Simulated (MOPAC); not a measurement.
# CH4F2OSn (SMILES C[O][SnH]([F])[F]) at PM6-DH+

We compute a geometry optimisation of CH4F2OSn. Input form: an ASE script.

The results are computed with MOPAC 23.2.5.

4 further runs of the same task are left out: 2 that didn't finish, 2 set aside as unsound or not needed.

### 1 The molecule

The species is CH4F2OSn (9 atoms), meant as a singlet with charge 0. As SMILES, `C[O][SnH]([F])[F]`. The shape comes from GFN2-xTB, which is rough for such elements, and wasn't checked as a minimum. This is one conformer, not always the lowest. The run starts from this shape.

Bond lengths: C1–O2 1.413 Å, O2–Sn3 1.953 Å, Sn3–F4 1.950 Å, Sn3–F5 1.924 Å, C1–H6 1.091 Å, C1–H7 1.091 Å, C1–H8 1.092 Å, Sn3–H9 1.696 Å. Some angles: C1–O2–Sn3 125.0°, O2–Sn3–F4 102.9°, O2–Sn3–F5 102.9°, F4–Sn3–F5 106.7°, O2–C1–H6 111.6°, O2–C1–H7 104.8°, O2–C1–H8 112.6°, O2–Sn3–H9 128.1°, F4–Sn3–H9 107.3°, F5–Sn3–H9 107.4°.

### 2 A structure relaxation at PM6-DH+

Input file run.py:

```python
from ase.calculators.mopac import MOPAC
from ase.optimize import BFGS
from ase import Atoms

molecule = Atoms(
    ['C', 'O', 'Sn', 'F', 'F', 'H', 'H', 'H', 'H'],
    positions=[
        [0.128010, -1.488970, -0.433800],
        [0.767470, -0.397500, 0.196030],
        [-0.076860, 1.318720, 0.592200],
        [-1.199260, 1.624720, -0.973220],
        [1.390750, 2.556770, 0.470900],
        [-0.500960, -2.043940, 0.264410],
        [0.941870, -2.130960, -0.772800],
        [-0.462290, -1.185640, -1.300570],
        [-0.988730, 1.746790, 1.956850],
    ],
)
pm = MOPAC(label="job", method="PM6-DH+", task="1SCF GRADIENTS AUX(PRECISION=6) THREADS=1")
molecule.calc = pm
opt = BFGS(molecule, trajectory="opt.traj")
done = opt.run(fmax=0.05, steps=80)
print("converged:", done)
energy = molecule.get_potential_energy()
print("energy / eV: %.6f" % energy)
print("forces (eV/A):")
for sym, f in zip(molecule.get_chemical_symbols(), molecule.get_forces()):
    print(f"{sym:2s} {f[0]:10.5f} {f[1]:10.5f} {f[2]:10.5f}")
print("dipole (e A):", molecule.get_dipole_moment().round(4))
print("final positions (A):")
for atom in molecule:
    print(f"{atom.symbol:2s} {atom.x:11.6f} {atom.y:11.6f} {atom.z:11.6f}")
```

Started as:

```console
$ export ASE_MOPAC_COMMAND="mopac PREFIX.mop > /dev/null 2>&1"
$ python run.py
```

Standard output:

```text
Step          Energy          fmax
BFGS:    0        -6.865407        1.318697
BFGS:    1        -6.907758        0.406826
BFGS:    2        -6.918206        0.300184
BFGS:    3        -6.926438        0.456829
BFGS:    4        -6.936130        0.415850
BFGS:    5        -6.942955        0.248047
BFGS:    6        -6.949371        0.277971
BFGS:    7        -6.955257        0.265277
BFGS:    8        -6.960763        0.309038
BFGS:    9        -6.964263        0.189081
BFGS:   10        -6.965911        0.101745
BFGS:   11        -6.967039        0.104765
BFGS:   12        -6.968344        0.130895
BFGS:   13        -6.969851        0.132105
BFGS:   14        -6.971186        0.101593
BFGS:   15        -6.972096        0.087655
BFGS:   16        -6.972843        0.088881
BFGS:   17        -6.973776        0.122790
BFGS:   18        -6.974828        0.115720
BFGS:   19        -6.975587        0.075132
BFGS:   20        -6.976003        0.072847
BFGS:   21        -6.976350        0.062796
BFGS:   22        -6.976817        0.084346
BFGS:   23        -6.977409        0.086279
BFGS:   24        -6.977959        0.070039
BFGS:   25        -6.978418        0.074503
BFGS:   26        -6.979003        0.079680
BFGS:   27        -6.980179        0.156748
BFGS:   28        -6.982560        0.231074
BFGS:   29        -6.986062        0.224880
BFGS:   30        -6.989049        0.148043
BFGS:   31        -6.990911        0.111213
BFGS:   32        -6.992424        0.149392
BFGS:   33        -6.994382        0.219869
BFGS:   34        -6.998687        0.287970
BFGS:   35        -7.000733        0.340287
BFGS:   36        -7.006155        0.355380
BFGS:   37        -7.012611        0.190352
BFGS:   38        -7.016054        0.122521
BFGS:   39        -7.018311        0.159132
BFGS:   40        -7.020730        0.217700
BFGS:   41        -7.023329        0.210040
BFGS:   42        -7.027545        0.205738
BFGS:   43        -7.031920        0.152754
BFGS:   44        -7.037771        0.219062
BFGS:   45        -7.041543        0.276503
BFGS:   46        -7.048669        0.317757
BFGS:   47        -7.054759        0.237724
BFGS:   48        -7.055667        0.490495
BFGS:   49        -7.063110        0.235084
BFGS:   50        -7.065563        0.126425
BFGS:   51        -7.069533        0.172792
BFGS:   52        -7.071486        0.158814
BFGS:   53        -7.075622        0.186211
BFGS:   54        -7.078622        0.189280
BFGS:   55        -7.081791        0.134963
BFGS:   56        -7.084096        0.114762
BFGS:   57        -7.085618        0.135241
BFGS:   58        -7.086384        0.246637
BFGS:   59        -7.088241        0.098167
BFGS:   60        -7.089416        0.089593
BFGS:   61        -7.091573        0.121145
BFGS:   62        -7.092878        0.145578
BFGS:   63        -7.094092        0.097463
BFGS:   64        -7.095064        0.065301
BFGS:   65        -7.095622        0.068418
BFGS:   66        -7.096187        0.091579
BFGS:   67        -7.097033        0.078747
BFGS:   68        -7.097738        0.083650
BFGS:   69        -7.098883        0.064198
BFGS:   70        -7.099206        0.057691
BFGS:   71        -7.099444        0.044620
converged: True
energy / eV: -7.099444
forces (eV/A):
C     0.01421    0.02240   -0.03588
O     0.02416   -0.00164   -0.02325
Sn   -0.00555    0.00988    0.00781
F    -0.00292   -0.00650    0.01091
F     0.00575    0.01486   -0.00321
H    -0.01267    0.00311    0.01853
H    -0.02295   -0.00968    0.01076
H     0.01039   -0.01956    0.02609
H    -0.01041   -0.01286   -0.01177
dipole (e A): [ 0.0398 -0.0949  0.5738]
final positions (A):
C     0.289125   -1.376277   -0.494495
O     0.153643   -0.638775    0.712294
Sn   -0.265366    1.261152    0.711204
F    -1.916275    1.442563   -0.358781
F     1.099669    2.073888   -0.463446
H    -0.705803   -1.617787   -0.887313
H     0.818419   -2.292453   -0.194499
H     0.881266   -0.830745   -1.238795
H    -0.354696    1.978402    2.213826
```

The calculator wrote job.mop:

```
PM6-DH+ 1SCF GRADIENTS AUX(PRECISION=6) THREADS=1 DISP RELSCF=0.0001 
Title: ASE calculation

 C  0.2891247610389636 1 -1.3762771831534866 1 -0.4944949232085327 1
 O  0.15364321750350612 1 -0.6387745206885913 1 0.7122941854810546 1
 Sn -0.2653655903056572 1 1.261151904154701 1 0.7112042002726771 1
 F  -1.9162750288442016 1 1.4425632947968896 1 -0.3587807345222817 1
 F  1.0996694663674564 1 2.0738879967876698 1 -0.4634462024396969 1
 H  -0.7058032491888894 1 -1.6177872622461398 1 -0.8873128628988132 1
 H  0.8184185086751843 1 -2.2924529289979767 1 -0.19449927172446016 1
 H  0.8812663754580242 1 -0.8307446488756023 1 -1.2387950010269184 1
 H  -0.35469634874536937 1 1.978401898474905 1 2.213826310705751 1
```

Run time: 3.9 s. Hardware: 1 thread of AMD EPYC 7R43 (Zen 3), shared host.

Steps, from the record of the run:

```
step  energy from the first frame kept (eV)  largest force (eV/Å)
   0                                 0.0000                1.3187
   3                                -0.0610                0.4568
   6                                -0.0840                0.2780
   9                                -0.0989                0.1891
  12                                -0.1029                0.1309
  15                                -0.1067                0.0877
  18                                -0.1094                0.1157
  21                                -0.1109                0.0628
  24                                -0.1126                0.0700
  27                                -0.1148                0.1567
  30                                -0.1236                0.1480
  33                                -0.1290                0.2199
  36                                -0.1407                0.3554
  39                                -0.1529                0.1591
  42                                -0.1621                0.2057
  45                                -0.1761                0.2765
  48                                -0.1903                0.4905
  51                                -0.2041                0.1728
  54                                -0.2132                0.1893
  57                                -0.2202                0.1352
  60                                -0.2240                0.0896
  63                                -0.2287                0.0975
  66                                -0.2308                0.0916
  69                                -0.2335                0.0642
  71                                -0.2340                0.0446
```

After the run. Bond lengths: C1–O2 1.421 Å, O2–Sn3 1.946 Å, Sn3–F4 1.976 Å, Sn3–F5 1.976 Å, C1–H6 1.097 Å, C1–H7 1.100 Å, C1–H8 1.096 Å, Sn3–H9 1.667 Å. Some angles: C1–O2–Sn3 121.8°, O2–Sn3–F4 105.7°, O2–Sn3–F5 104.7°, F4–Sn3–F5 102.6°, O2–C1–H6 109.4°, O2–C1–H7 104.3°, O2–C1–H8 111.7°, O2–Sn3–H9 115.5°, F4–Sn3–H9 113.8°, F5–Sn3–H9 113.3°.

### 3 Summary of results

At PM6-DH+:

```
               quantity            value
total energy at the end     -54.60385 Eh
          dipole moment           2.80 D
            HOMO energy        -10.93 eV
            LUMO energy         -0.68 eV
          HOMO–LUMO gap         10.25 eV
      dispersion energy     -2.31 kJ/mol
      heat of formation  -163.7 kcal/mol
```

In words: At the final geometry: Bond lengths: C1–O2 1.421 Å, O2–Sn3 1.946 Å, Sn3–F4 1.976 Å, Sn3–F5 1.976 Å, C1–H6 1.097 Å, C1–H7 1.100 Å, C1–H8 1.096 Å, Sn3–H9 1.667 Å. Some angles: C1–O2–Sn3 121.8°, O2–Sn3–F4 105.7°, O2–Sn3–F5 104.7°, F4–Sn3–F5 102.6°, O2–C1–H6 109.4°, O2–C1–H7 104.3°, O2–C1–H8 111.7°, O2–Sn3–H9 115.5°, F4–Sn3–H9 113.8°, F5–Sn3–H9 113.3°. The optimisation took 71 steps and changed the energy by -0.234 eV.
